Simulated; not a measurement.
**CH4Cl3Ge with multiplicity 2: two geometries relaxed**

Are the two ends of the reaction (atom abstraction by a radical) separate minima, and which lies lower? Each is relaxed from a guess. Meant to form: H2–C6; to break: Ge1–H2. The start is a guess near the saddle point, from which both ends are pulled out.

All numbers below are computed with an electronic-structure code (UKS PBE/def2-SVP).

## (1) The structure to begin with

Bond lengths: Ge1–H2 1.800 Å, Ge1–Cl3 2.220 Å, Ge1–Cl4 2.218 Å, Ge1–Cl5 2.218 Å, C6–H7 1.110 Å, C6–H8 1.110 Å, C6–H9 1.110 Å. Angles: H2–Ge1–Cl3 109.5°, H2–Ge1–Cl4 109.5°, H2–Ge1–Cl5 109.5°, Cl3–Ge1–Cl4 109.5°, Cl3–Ge1–Cl5 109.5°, Cl4–Ge1–Cl5 109.5°, H7–C6–H8 109.4°, H7–C6–H9 109.4°, H8–C6–H9 109.4°.

Structure file:

```xyz
9

Ge    0.0000    0.0000    0.0000
H     0.0000    0.0000    1.8000
Cl    2.0935    0.0000   -0.7393
Cl   -1.0456    1.8115   -0.7393
Cl   -1.0456   -1.8115   -0.7393
C     0.0000    0.0000    3.2100
H    -0.5653   -0.8805    3.5805
H     1.0452   -0.0494    3.5805
H    -0.4798    0.9298    3.5805
```

## (2) A restrained relaxation towards end A

Springs on the bonds that form and break draw the guess towards this end; the thresholds are loose.

Input file input.yaml:

```yaml
crystal:
  periodic: [false, false, false]
  atoms:
    - { symbol: Ge, position_ang: [0.0, 0.0, 0.0] }
    - { symbol: H, position_ang: [0.0, 0.0, 1.8] }
    - { symbol: Cl, position_ang: [2.0935, 0.0, -0.7393] }
    - { symbol: Cl, position_ang: [-1.0456, 1.8115, -0.7393] }
    - { symbol: Cl, position_ang: [-1.0456, -1.8115, -0.7393] }
    - { symbol: C, position_ang: [0.0, 0.0, 3.21] }
    - { symbol: H, position_ang: [-0.5653, -0.8805, 3.5805] }
    - { symbol: H, position_ang: [1.0452, -0.0494, 3.5805] }
    - { symbol: H, position_ang: [-0.4798, 0.9298, 3.5805] }
magnetization:
  spin_polarized: true
  initial_magnetization: 1
basis:
  gaussian: { orbitals: def2-SVP }
hamiltonian:
  xc: pbe
relax:
  f_tol: 0.15
  max_steps: 25
  restrain:
    - { distance: [1, 5], at: 2.31, k: 30.0 }
    - { distance: [0, 1], at: 1.55, k: 30.0 }
```

The run is started by

```
$ dft run input.yaml --threads 4 --pin off --max-ram 5120MiB --backend cpu --events-out ev --progress --plain --runs-dir out
```

Standard output, cut to the lines that bear on the results:

```text
Warning: RAYON_NUM_THREADS=4 ignored (pool sized by the plan → 4); use --threads N
[...]
Functional definition: PBE
[...]
1326 factors; their error is unknown
[...]
mean field -95145.06079949 eV, -3496.5164927429 hartree, gradient 1.1e-5 eV, S^2 0.752730; 0 other end points of the search recorded, 0 dependent functions left out
[...]
reference -95145.06083607 eV, -3496.5164940869 hartree; 47, 46 occupied and 73, 74 virtual orbitals, 1326 factors
relax step   1: F+E_penalty+E_count = -95145.06079949 eV  Δ(F+E_penalty+E_count) = +0.000e0 eV  max|allowed force component| = 2.868e0 eV/Å  E_restraint = 13.08750000 eV  max|allowed force component, restraints' pulls added| = 3.163e1 eV/Å  Δτ_max = 0.0000 Å  (32 SCF iters, accepted)
[...]
relax step   4: F+E_penalty+E_count = -95144.46995594 eV  Δ(F+E_penalty+E_count) = -4.330e-2 eV  max|allowed force component| = 6.152e-1 eV/Å  E_restraint = 0.00007191 eV  max|allowed force component, restraints' pulls added| = 6.152e-1 eV/Å  Δτ_max = 0.1949 Å  (30 SCF iters, accepted)
[...]
relax step   5: F+E_penalty+E_count = -95144.49063822 eV  Δ(F+E_penalty+E_count) = -2.068e-2 eV  max|allowed force component| = 1.594e-1 eV/Å  E_restraint = 0.00031699 eV  max|allowed force component, restraints' pulls added| = 4.955e-2 eV/Å  Δτ_max = 0.0253 Å  (31 SCF iters, accepted)
  distance H 1 - C 5 = 2.3071 Å
  distance Ge 0 - H 1 = 1.5536 Å
1326 factors; their error is unknown
[...]
mean field -95144.49063822 eV, -3496.4955397024 hartree, gradient 7.1e-6 eV, S^2 0.753428; 1 other end points of the search recorded, 0 dependent functions left out
[...]
reference -95144.49067564 eV, -3496.4955410777 hartree; 47, 46 occupied and 73, 74 virtual orbitals, 1326 factors
Total energy: -95144.49067564 eV, -3496.4955410777 hartree
Atom 0 at     0.000377     0.000003    -0.145163 Å, force     0.000085     0.000006    -0.156325 eV/Å
Atom 1 at     0.000127    -0.000010     1.408396 Å, force    -0.000087    -0.000049     0.159394 eV/Å
Atom 2 at     2.023323    -0.000592    -0.921238 Å, force    -0.010925    -0.000050     0.025616 eV/Å
Atom 3 at    -1.010300     1.752110    -0.921865 Å, force     0.005477    -0.009563     0.025558 eV/Å
Atom 4 at    -1.011347    -1.751474    -0.921922 Å, force     0.005393     0.009624     0.025550 eV/Å
Atom 5 at     0.000086    -0.000045     3.715487 Å, force    -0.003834     0.000589    -0.099548 eV/Å
Atom 6 at    -0.591946    -0.924175     3.773399 Å, force     0.005645     0.008716     0.006516 eV/Å
Atom 7 at     1.096316    -0.050672     3.773359 Å, force    -0.006588     0.000401     0.006721 eV/Å
Atom 8 at    -0.504235     0.974755     3.773148 Å, force     0.004835    -0.009675     0.006518 eV/Å
Dipole moment:    -0.000111    -0.000008     0.506989 e Å
```

Wall time 17 s (4 threads of Arm Neoverse V1, shared host); peak memory 0.22 GiB.

Step by step:

```tsv
step	energy from step 1 (eV)	largest force component (eV/Å)
1	0.0000	2.8679
2	0.4988	1.1503
3	0.6341	1.2997
4	0.5908	0.6152
5	0.5702	0.1594
```

Step 1 is the start. Energies and forces in the table leave out the springs, which the log lists apart; the run stops on the force with the springs' pull added.

After: Bond lengths: Ge1–H2 1.554 Å, Ge1–Cl3 2.167 Å, Ge1–Cl4 2.167 Å, Ge1–Cl5 2.167 Å, C6–H7 1.099 Å, C6–H8 1.099 Å, C6–H9 1.099 Å. Angles: H2–Ge1–Cl3 111.0°, H2–Ge1–Cl4 111.0°, H2–Ge1–Cl5 111.0°, Cl3–Ge1–Cl4 107.9°, Cl3–Ge1–Cl5 107.9°, Cl4–Ge1–Cl5 107.9°, H7–C6–H8 119.7°, H7–C6–H9 119.7°, H8–C6–H9 119.7°.

## (3) End point A

It starts where the restrained run ended.

Input file input.yaml:

```yaml
crystal:
  periodic: [false, false, false]
  atoms:
    - { symbol: Ge, position_ang: [0.000377, 3.0e-06, -0.145163] }
    - { symbol: H, position_ang: [0.000127, -1.0e-05, 1.408396] }
    - { symbol: Cl, position_ang: [2.023323, -0.000592, -0.921238] }
    - { symbol: Cl, position_ang: [-1.0103, 1.75211, -0.921865] }
    - { symbol: Cl, position_ang: [-1.011347, -1.751474, -0.921922] }
    - { symbol: C, position_ang: [8.6e-05, -4.5e-05, 3.715487] }
    - { symbol: H, position_ang: [-0.591946, -0.924175, 3.773399] }
    - { symbol: H, position_ang: [1.096316, -0.050672, 3.773359] }
    - { symbol: H, position_ang: [-0.504235, 0.974755, 3.773148] }
magnetization:
  spin_polarized: true
  initial_magnetization: 1
basis:
  gaussian: { orbitals: def2-SVP }
hamiltonian:
  xc: pbe
relax:
  f_tol: 0.03
  max_steps: 50
```

The run is started by

```
$ dft run input.yaml --threads 4 --pin off --max-ram 5120MiB --backend cpu --events-out ev --progress --plain --runs-dir out
```

Standard output, cut to the lines that bear on the results:

```text
Warning: RAYON_NUM_THREADS=4 ignored (pool sized by the plan → 4); use --threads N
[...]
[... 1 set-up line as earlier in the session ...]
[...]
1326 factors; their error is unknown
[...]
mean field -95144.49063867 eV, -3496.4955397190 hartree, gradient 4.6e-5 eV, S^2 0.753428; 0 other end points of the search recorded, 0 dependent functions left out
[...]
reference -95144.49067609 eV, -3496.4955410943 hartree; 47, 46 occupied and 73, 74 virtual orbitals, 1326 factors
relax step   1: F+E_penalty+E_count = -95144.49063867 eV  Δ(F+E_penalty+E_count) = +0.000e0 eV  max|allowed force component| = 1.594e-1 eV/Å  Δτ_max = 0.0000 Å  (31 SCF iters, accepted)
[...]
relax step   4: F+E_penalty+E_count = -95145.11577084 eV  Δ(F+E_penalty+E_count) = -4.874e-1 eV  max|allowed force component| = 2.634e0 eV/Å  Δτ_max = 0.1959 Å  (36 SCF iters, accepted)
[...]
Total energy: -95145.88123087 eV, -3496.5466430400 hartree
Atom 0 at    -0.000100     0.000016    -0.494548 Å, force    -0.000123    -0.000003    -0.005947 eV/Å
Atom 1 at     0.001436    -0.000242     2.454627 Å, force    -0.000025     0.000003    -0.001170 eV/Å
Atom 2 at     2.057009    -0.001284    -1.255813 Å, force    -0.000056    -0.000003     0.000051 eV/Å
Atom 3 at    -1.026846     1.781839    -1.257511 Å, force     0.000039    -0.000015    -0.000186 eV/Å
Atom 4 at    -1.029141    -1.780432    -1.257627 Å, force     0.000036     0.000017    -0.000187 eV/Å
Atom 5 at     0.000291    -0.000047     3.563453 Å, force     0.000030     0.000001     0.008593 eV/Å
Atom 6 at    -0.562215    -0.880002     3.926588 Å, force     0.000677     0.001000    -0.000380 eV/Å
Atom 7 at     1.043105    -0.046794     3.928080 Å, force    -0.001157     0.000057    -0.000401 eV/Å
Atom 8 at    -0.481138     0.926847     3.926352 Å, force     0.000578    -0.001059    -0.000374 eV/Å
Dipole moment:    -0.000143    -0.000006     0.279665 e Å
```

Wall time 38 s (4 threads of Arm Neoverse V1, shared host); peak memory 0.22 GiB.

Relaxation path:

```tsv
step	energy from step 1 (eV)	largest force component (eV/Å)
1	0.0000	0.1594
2	-0.0189	0.5320
3	-0.1377	1.6399
4	-0.6251	2.6342
5	-1.0957	1.2653
6	-1.2664	0.9668
7	-1.3268	0.7642
8x	-1.3063	2.2977
9	-1.3658	0.3077
10	-1.3775	0.3309
11	-1.3888	0.1213
12	-1.3904	0.0494
13	-1.3906	0.0086
```

Step 1 is the start. 1 step was tried and not accepted (marked x).

After: Bond lengths: Ge1–Cl3 2.193 Å, Ge1–Cl4 2.193 Å, Ge1–Cl5 2.193 Å, H2–C6 1.109 Å, C6–H7 1.106 Å, C6–H8 1.106 Å, C6–H9 1.106 Å. Angles: Cl3–Ge1–Cl4 108.6°, Cl3–Ge1–Cl5 108.6°, Cl4–Ge1–Cl5 108.6°, H2–C6–H7 109.2°, H2–C6–H8 109.2°, H2–C6–H9 109.2°, H7–C6–H8 109.7°, H7–C6–H9 109.7°, H8–C6–H9 109.7°.

Pairs that crossed the distance rule for bonds on the way: came closer H2–C6; moved apart Ge1–H2.

## (4) A restrained relaxation towards end B

Springs on the bonds that form and break draw the guess towards this end; the thresholds are loose.

Input file input.yaml:

```yaml
crystal:
  periodic: [false, false, false]
  atoms:
    - { symbol: Ge, position_ang: [0.0, 0.0, 0.0] }
    - { symbol: H, position_ang: [0.0, 0.0, 1.8] }
    - { symbol: Cl, position_ang: [2.0935, 0.0, -0.7393] }
    - { symbol: Cl, position_ang: [-1.0456, 1.8115, -0.7393] }
    - { symbol: Cl, position_ang: [-1.0456, -1.8115, -0.7393] }
    - { symbol: C, position_ang: [0.0, 0.0, 3.21] }
    - { symbol: H, position_ang: [-0.5653, -0.8805, 3.5805] }
    - { symbol: H, position_ang: [1.0452, -0.0494, 3.5805] }
    - { symbol: H, position_ang: [-0.4798, 0.9298, 3.5805] }
magnetization:
  spin_polarized: true
  initial_magnetization: 1
basis:
  gaussian: { orbitals: def2-SVP }
hamiltonian:
  xc: pbe
relax:
  f_tol: 0.15
  max_steps: 25
  restrain:
    - { distance: [1, 5], at: 1.11, k: 30.0 }
    - { distance: [0, 1], at: 2.75, k: 30.0 }
```

The run is started by

```
$ dft run input.yaml --threads 4 --pin off --max-ram 5120MiB --backend cpu --events-out ev --progress --plain --runs-dir out
```

Standard output:

```text
Warning: RAYON_NUM_THREADS=4 ignored (pool sized by the plan → 4); use --threads N
The last accepted step is kept in <dir> (removed where the run ends without a failure and the disk answers)
Engine: dft, aarch64-unknown-linux-gnu
[... 1 set-up line as earlier in the session ...]
  parameter kappa = 0.804
  parameter beta = 0.06672455060314922
  exchange = pbe_x(kappa = kappa, mu = beta*pi^2/3)
  correlation = pbe_c(beta = beta)
1326 factors; their error is unknown
mean field evaluation 1: about -95137.6807 eV, gradient 3.9e1 eV
mean field evaluation 2: about -95116.2042 eV, gradient 6.5e1 eV
mean field evaluation 4: about -95145.0082 eV, gradient 4.6e0 eV
mean field evaluation 8: about -95145.1434 eV, gradient 1.5e-1 eV
mean field evaluation 16: about -95145.0608 eV, gradient 5.2e-4 eV
mean field -95145.06079949 eV, -3496.5164927429 hartree, gradient 1.1e-5 eV, S^2 0.752730; 0 other end points of the search recorded, 0 dependent functions left out
the calculation of the forces begins
reference -95145.06083607 eV, -3496.5164940869 hartree; 47, 46 occupied and 73, 74 virtual orbitals, 1326 factors
relax step   1: F+E_penalty+E_count = -95145.06079949 eV  Δ(F+E_penalty+E_count) = +0.000e0 eV  max|allowed force component| = 2.868e0 eV/Å  E_restraint = 14.88750000 eV  max|allowed force component, restraints' pulls added| = 4.037e1 eV/Å  Δτ_max = 0.0000 Å  (32 SCF iters, accepted)
  distance H 1 - C 5 = 1.4100 Å
  distance Ge 0 - H 1 = 1.8000 Å
these checks for a lower state are left out or cut short: starts, cluster_reference, orbital_swaps, neighbouring_geometries, increment
1326 factors; their error is unknown
mean field -95145.60372679 eV, -3496.5364449531 hartree, gradient 1.4e-5 eV, S^2 0.751588; 0 other end points of the search recorded, 0 dependent functions left out
the calculation of the forces begins
reference -95145.60376315 eV, -3496.5364462893 hartree; 47, 46 occupied and 73, 74 virtual orbitals, 1326 factors
relax step   2: F+E_penalty+E_count = -95145.60372679 eV  Δ(F+E_penalty+E_count) = -5.429e-1 eV  max|allowed force component| = 2.036e0 eV/Å  E_restraint = 5.45423333 eV  max|allowed force component, restraints' pulls added| = 2.280e1 eV/Å  Δτ_max = 0.1949 Å  (37 SCF iters, accepted)
  distance H 1 - C 5 = 1.2071 Å
  distance Ge 0 - H 1 = 2.1549 Å
these checks for a lower state are left out or cut short: starts, cluster_reference, orbital_swaps, neighbouring_geometries, increment
1326 factors; their error is unknown
mean field evaluation 32: about -95145.4902 eV, gradient 7.5e-2 eV
mean field -95145.49018192 eV, -3496.5322722562 hartree, gradient 4.9e-6 eV, S^2 0.751774; 0 other end points of the search recorded, 0 dependent functions left out
the calculation of the forces begins
reference -95145.49021829 eV, -3496.5322735926 hartree; 47, 46 occupied and 73, 74 virtual orbitals, 1326 factors
relax step   3: F+E_penalty+E_count = -95145.49018192 eV  Δ(F+E_penalty+E_count) = +1.135e-1 eV  max|allowed force component| = 2.705e0 eV/Å  E_restraint = 0.82153012 eV  max|allowed force component, restraints' pulls added| = 5.149e0 eV/Å  Δτ_max = 0.1949 Å  (36 SCF iters, accepted)
  distance H 1 - C 5 = 1.0399 Å
  distance Ge 0 - H 1 = 2.5267 Å
these checks for a lower state are left out or cut short: starts, cluster_reference, orbital_swaps, neighbouring_geometries, increment
1326 factors; their error is unknown
mean field -95145.74892760 eV, -3496.5417809844 hartree, gradient 1.8e-5 eV, S^2 0.751875; 0 other end points of the search recorded, 0 dependent functions left out
the calculation of the forces begins
reference -95145.74896528 eV, -3496.5417823691 hartree; 47, 46 occupied and 73, 74 virtual orbitals, 1326 factors
relax step   4: F+E_penalty+E_count = -95145.74892760 eV  Δ(F+E_penalty+E_count) = -2.587e-1 eV  max|allowed force component| = 8.924e-1 eV/Å  E_restraint = 0.01373361 eV  max|allowed force component, restraints' pulls added| = 5.862e-1 eV/Å  Δτ_max = 0.1965 Å  (31 SCF iters, accepted)
  distance H 1 - C 5 = 1.1059 Å
  distance Ge 0 - H 1 = 2.7200 Å
these checks for a lower state are left out or cut short: starts, cluster_reference, orbital_swaps, neighbouring_geometries, increment
1326 factors; their error is unknown
mean field -95145.86754808 eV, -3496.5461402067 hartree, gradient 7.4e-6 eV, S^2 0.751759; 0 other end points of the search recorded, 0 dependent functions left out
the calculation of the forces begins
reference -95145.86758646 eV, -3496.5461416171 hartree; 47, 46 occupied and 73, 74 virtual orbitals, 1326 factors
relax step   5: F+E_penalty+E_count = -95145.86754808 eV  Δ(F+E_penalty+E_count) = -1.186e-1 eV  max|allowed force component| = 2.525e-1 eV/Å  E_restraint = 0.00001791 eV  max|allowed force component, restraints' pulls added| = 2.525e-1 eV/Å  Δτ_max = 0.1835 Å  (36 SCF iters, accepted)
  distance H 1 - C 5 = 1.1111 Å
  distance Ge 0 - H 1 = 2.7499 Å
these checks for a lower state are left out or cut short: starts, cluster_reference, orbital_swaps, neighbouring_geometries, increment
1326 factors; their error is unknown
mean field -95145.87614770 eV, -3496.5464562368 hartree, gradient 9.4e-6 eV, S^2 0.751692; 0 other end points of the search recorded, 0 dependent functions left out
the calculation of the forces begins
reference -95145.87618608 eV, -3496.5464576471 hartree; 47, 46 occupied and 73, 74 virtual orbitals, 1326 factors
relax step   6: F+E_penalty+E_count = -95145.87614770 eV  Δ(F+E_penalty+E_count) = -8.600e-3 eV  max|allowed force component| = 1.398e-1 eV/Å  E_restraint = 0.00002532 eV  max|allowed force component, restraints' pulls added| = 1.135e-1 eV/Å  Δτ_max = 0.0267 Å  (31 SCF iters, accepted)
  distance H 1 - C 5 = 1.1110 Å
  distance Ge 0 - H 1 = 2.7509 Å
1326 factors; their error is unknown
mean field evaluation 64: about -95145.8277 eV, gradient 4.9e0 eV
mean field -95145.87614770 eV, -3496.5464562368 hartree, gradient 9.3e-6 eV, S^2 0.751692; 1 other end points of the search recorded, 0 dependent functions left out
the calculation of the forces begins
reference -95145.87618608 eV, -3496.5464576471 hartree; 47, 46 occupied and 73, 74 virtual orbitals, 1326 factors
Total energy: -95145.87618608 eV, -3496.5464576471 hartree
Atom 0 at     0.000689     0.000013    -0.381390 Å, force     0.000339     0.000002    -0.139794 eV/Å
Atom 1 at    -0.000381    -0.000075     2.369485 Å, force     0.000077    -0.000003     0.025441 eV/Å
Atom 2 at     2.062090    -0.000016    -1.151254 Å, force    -0.074216    -0.000001     0.034267 eV/Å
Atom 3 at    -1.029923     1.785280    -1.151153 Å, force     0.036862    -0.064016     0.033806 eV/Å
Atom 4 at    -1.029972    -1.785226    -1.151149 Å, force     0.036861     0.064018     0.033809 eV/Å
Atom 5 at    -0.000097    -0.000029     3.480445 Å, force     0.000319     0.000005    -0.020429 eV/Å
Atom 6 at    -0.564853    -0.879828     3.839719 Å, force     0.000234     0.000346     0.011004 eV/Å
Atom 7 at     1.044367    -0.049286     3.839277 Å, force    -0.000689     0.000042     0.010895 eV/Å
Atom 8 at    -0.479520     0.929067     3.839621 Å, force     0.000211    -0.000392     0.011001 eV/Å
Dipole moment:    -0.000075    -0.000000     0.313109 e Å
```

Run time: 20 s. Hardware: 4 threads of Arm Neoverse V1, shared host; peak memory 0.22 GiB.

Relaxation path:

```tsv
step	energy from step 1 (eV)	largest force component (eV/Å)
1	0.0000	2.8679
2	-0.5429	2.0361
3	-0.4294	2.7046
4	-0.6881	0.8924
5	-0.8067	0.2525
6	-0.8153	0.1398
```

Step 1 is the start. Energies and forces in the table leave out the springs, which the log lists apart; the run stops on the force with the springs' pull added.

After: Bond lengths: Ge1–Cl3 2.200 Å, Ge1–Cl4 2.200 Å, Ge1–Cl5 2.200 Å, H2–C6 1.111 Å, C6–H7 1.105 Å, C6–H8 1.105 Å, C6–H9 1.105 Å. Angles: Cl3–Ge1–Cl4 108.4°, Cl3–Ge1–Cl5 108.4°, Cl4–Ge1–Cl5 108.5°, H2–C6–H7 109.0°, H2–C6–H8 109.0°, H2–C6–H9 109.0°, H7–C6–H8 110.0°, H7–C6–H9 110.0°, H8–C6–H9 110.0°.

Pairs that crossed the distance rule for bonds on the way: came closer H2–C6; moved apart Ge1–H2.

## (5) End point B

It starts where the restrained run ended.

Input file input.yaml:

```yaml
crystal:
  periodic: [false, false, false]
  atoms:
    - { symbol: Ge, position_ang: [0.000689, 1.3e-05, -0.38139] }
    - { symbol: H, position_ang: [-0.000381, -7.5e-05, 2.369485] }
    - { symbol: Cl, position_ang: [2.06209, -1.6e-05, -1.151254] }
    - { symbol: Cl, position_ang: [-1.029923, 1.78528, -1.151153] }
    - { symbol: Cl, position_ang: [-1.029972, -1.785226, -1.151149] }
    - { symbol: C, position_ang: [-9.7e-05, -2.9e-05, 3.480445] }
    - { symbol: H, position_ang: [-0.564853, -0.879828, 3.839719] }
    - { symbol: H, position_ang: [1.044367, -0.049286, 3.839277] }
    - { symbol: H, position_ang: [-0.47952, 0.929067, 3.839621] }
magnetization:
  spin_polarized: true
  initial_magnetization: 1
basis:
  gaussian: { orbitals: def2-SVP }
hamiltonian:
  xc: pbe
relax:
  f_tol: 0.03
  max_steps: 50
```

The run is started by

```
$ dft run input.yaml --threads 4 --pin off --max-ram 5120MiB --backend cpu --events-out ev --progress --plain --runs-dir out
```

Standard output, cut to the lines that bear on the results:

```text
Warning: RAYON_NUM_THREADS=4 ignored (pool sized by the plan → 4); use --threads N
[...]
[... 1 set-up line as earlier in the session ...]
[...]
1326 factors; their error is unknown
[...]
mean field -95145.87614830 eV, -3496.5464562587 hartree, gradient 8.0e-6 eV, S^2 0.751692; 0 other end points of the search recorded, 0 dependent functions left out
[...]
reference -95145.87618667 eV, -3496.5464576687 hartree; 47, 46 occupied and 73, 74 virtual orbitals, 1326 factors
relax step   1: F+E_penalty+E_count = -95145.87614830 eV  Δ(F+E_penalty+E_count) = +0.000e0 eV  max|allowed force component| = 1.398e-1 eV/Å  Δτ_max = 0.0000 Å  (32 SCF iters, accepted)
[...]
relax step   3: F+E_penalty+E_count = -95145.88129235 eV  Δ(F+E_penalty+E_count) = -5.399e-4 eV  max|allowed force component| = 3.319e-2 eV/Å  Δτ_max = 0.0296 Å  (33 SCF iters, accepted)
[...]
Total energy: -95145.88139497 eV, -3496.5466490705 hartree
Atom 0 at     0.000398     0.000013    -0.523211 Å, force    -0.000232     0.000000     0.002016 eV/Å
Atom 1 at     0.000596    -0.000058     2.477291 Å, force     0.000020     0.000001    -0.000297 eV/Å
Atom 2 at     2.057056    -0.000038    -1.284846 Å, force     0.001378    -0.000003    -0.000639 eV/Å
Atom 3 at    -1.027642     1.781019    -1.285499 Å, force    -0.000636     0.001156    -0.000870 eV/Å
Atom 4 at    -1.027727    -1.780947    -1.285491 Å, force    -0.000640    -0.001154    -0.000870 eV/Å
Atom 5 at     0.000061    -0.000029     3.585947 Å, force     0.000039     0.000001    -0.000749 eV/Å
Atom 6 at    -0.564156    -0.878649     3.949557 Å, force     0.000046     0.000024     0.000475 eV/Å
Atom 7 at     1.042824    -0.049181     3.950304 Å, force    -0.000011     0.000006     0.000459 eV/Å
Atom 8 at    -0.479010     0.927769     3.949549 Å, force     0.000036    -0.000031     0.000474 eV/Å
Dipole moment:    -0.000058     0.000000     0.274427 e Å
```

Run time: 14 s. Hardware: 4 threads of Arm Neoverse V1, shared host; peak memory 0.22 GiB.

Step by step:

```tsv
step	energy from step 1 (eV)	largest force component (eV/Å)
1	0.0000	0.1398
2	-0.0046	0.0860
3	-0.0051	0.0332
4	-0.0052	0.0020
```

Step 1 is the start.

After: Bond lengths: Ge1–Cl3 2.193 Å, Ge1–Cl4 2.193 Å, Ge1–Cl5 2.193 Å, H2–C6 1.109 Å, C6–H7 1.106 Å, C6–H8 1.106 Å, C6–H9 1.106 Å. Angles: Cl3–Ge1–Cl4 108.6°, Cl3–Ge1–Cl5 108.6°, Cl4–Ge1–Cl5 108.6°, H2–C6–H7 109.2°, H2–C6–H8 109.2°, H2–C6–H9 109.2°, H7–C6–H8 109.7°, H7–C6–H9 109.7°, H8–C6–H9 109.7°.

## (6) Summary of results

| quantity | value |
| --- | --- |
| end A | 11 moves, 1.391 eV lower |
| end B | 3 moves, 0.005 eV lower |
| largest difference between the ends | 0.03 Å |
| end B relative to end A | -0.000 eV |

Both starts fell into the same minimum (no atom differs by more than 0.03 Å), so from this start no second minimum was found and no band was run; another arrangement could still be one.
